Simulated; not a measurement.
# Sc6HF17: the cost of one run

Computed with an electronic-structure code (DFT, PBE, plane-wave PAW, default files, scalar-relativistic, as far as a step names no other, unless a step's input says otherwise).

## (1) The starting structure

It takes space group Amm2 (No. 38, orthorhombic). Conventional cell: a = 8.023 Å, b = 7.816 Å, c = 13.538 Å, α = 90.00°, β = 90.00°, γ = 90.00°. Sc (site symmetry 1) is surrounded by 6 F at 2.01 to 2.02 Å. Around Sc (site symmetry m) lie 1 H at 2.01 Å and 5 F at 2.01 to 2.02 Å. H (site symmetry mm2) has 2 Sc at 2.01 Å as nearest neighbours. F (site symmetry m) has 2 Sc at 2.01 Å as nearest neighbours. Around F (site symmetry mm2) lie 2 Sc at 2.01 Å. F (site symmetry 1) has 2 Sc at 2.02 Å as nearest neighbours. Only part of the 10 independent sites is listed.

As a file:

```cif
data_structure
_symmetry_space_group_name_H-M 'P 1'
_symmetry_Int_Tables_number 1
_cell_length_a 7.8163
_cell_length_b 7.8163
_cell_length_c 8.0229
_cell_angle_alpha 90.000
_cell_angle_beta 90.000
_cell_angle_gamma 120.000
_cell_volume 424.49
loop_
_atom_site_label
_atom_site_type_symbol
_atom_site_fract_x
_atom_site_fract_y
_atom_site_fract_z
_atom_site_occupancy
Sc1 Sc 0.50000 0.00000 0.00000 1
Sc2 Sc 0.50000 0.50000 0.50000 1
Sc3 Sc 0.00000 0.50000 0.00000 1
Sc4 Sc 0.50000 0.00000 0.50000 1
Sc5 Sc 0.50000 0.50000 0.00000 1
Sc6 Sc 0.00000 0.50000 0.50000 1
H1 H 0.50120 0.49880 0.25000 1
F1 F 0.00240 0.50120 0.75000 1
F2 F 0.50120 0.00240 0.25000 1
F3 F 0.49880 0.50120 0.75000 1
F4 F 0.99760 0.49880 0.25000 1
F5 F 0.49880 0.99760 0.75000 1
F6 F 0.42590 0.21295 0.99880 1
F7 F 0.21295 0.42590 0.49880 1
F8 F 0.78705 0.21295 0.99880 1
F9 F 0.57410 0.78705 0.49880 1
F10 F 0.78705 0.57410 0.99880 1
F11 F 0.21295 0.78705 0.49880 1
F12 F 0.78705 0.57410 0.50120 1
F13 F 0.57410 0.78705 0.00120 1
F14 F 0.78705 0.21295 0.50120 1
F15 F 0.21295 0.42590 0.00120 1
F16 F 0.42590 0.21295 0.50120 1
F17 F 0.21295 0.78705 0.00120 1
```

Atom 7 of the input is the impurity.

## (2) Gradients at the starting positions

Input file input.yaml:

```yaml
crystal:
  lattice:
    - [7.8163, 0.0, 0.0]
    - [-3.90815, 6.7691143636, 0.0]
    - [0.0, 0.0, 8.02294]
  atoms:
    - { symbol: Sc, position: [0.5, 0.0, 0.0] }
    - { symbol: Sc, position: [0.5, 0.5, 0.5] }
    - { symbol: Sc, position: [0.0, 0.5, 0.0] }
    - { symbol: Sc, position: [0.5, 0.0, 0.5] }
    - { symbol: Sc, position: [0.5, 0.5, 0.0] }
    - { symbol: Sc, position: [0.0, 0.5, 0.5] }
    - { symbol: H, position: [0.5012, 0.4988, 0.25] }
    - { symbol: F, position: [0.0024, 0.5012, 0.75] }
    - { symbol: F, position: [0.5012, 0.0024, 0.25] }
    - { symbol: F, position: [0.4988, 0.5012, 0.75] }
    - { symbol: F, position: [0.9976, 0.4988, 0.25] }
    - { symbol: F, position: [0.4988, 0.9976, 0.75] }
    - { symbol: F, position: [0.4259, 0.21295, 0.9988] }
    - { symbol: F, position: [0.21295, 0.4259, 0.4988] }
    - { symbol: F, position: [0.78705, 0.21295, 0.9988] }
    - { symbol: F, position: [0.5741, 0.78705, 0.4988] }
    - { symbol: F, position: [0.78705, 0.5741, 0.9988] }
    - { symbol: F, position: [0.21295, 0.78705, 0.4988] }
    - { symbol: F, position: [0.78705, 0.5741, 0.5012] }
    - { symbol: F, position: [0.5741, 0.78705, 0.0012] }
    - { symbol: F, position: [0.78705, 0.21295, 0.5012] }
    - { symbol: F, position: [0.21295, 0.4259, 0.0012] }
    - { symbol: F, position: [0.4259, 0.21295, 0.5012] }
    - { symbol: F, position: [0.21295, 0.78705, 0.0012] }
kpoints:
  mp_grid: { grid: [3, 3, 3] }
scf:
  occupations: { method: fermi_dirac, width: 0.01 }
hamiltonian:
  xc: pbe
  pseudopotentials: { kind: paw }
output:
  forces: true
  stress: true
  populations: true
  efg:
    quadrupole_moments_barn: { Sc: -0.22, H: 0.00285783 }
    contact_densities: true
```

Launch:

```bash
$ dft run input.yaml --threads 1 --pin off --max-ram 3072MiB --backend cpu --events-out ev --progress --plain --runs-dir out
```

What time and memory should one allow on 1 thread of Arm Neoverse V2, shared host?

About 60 s, with a peak of 0.79 GiB.
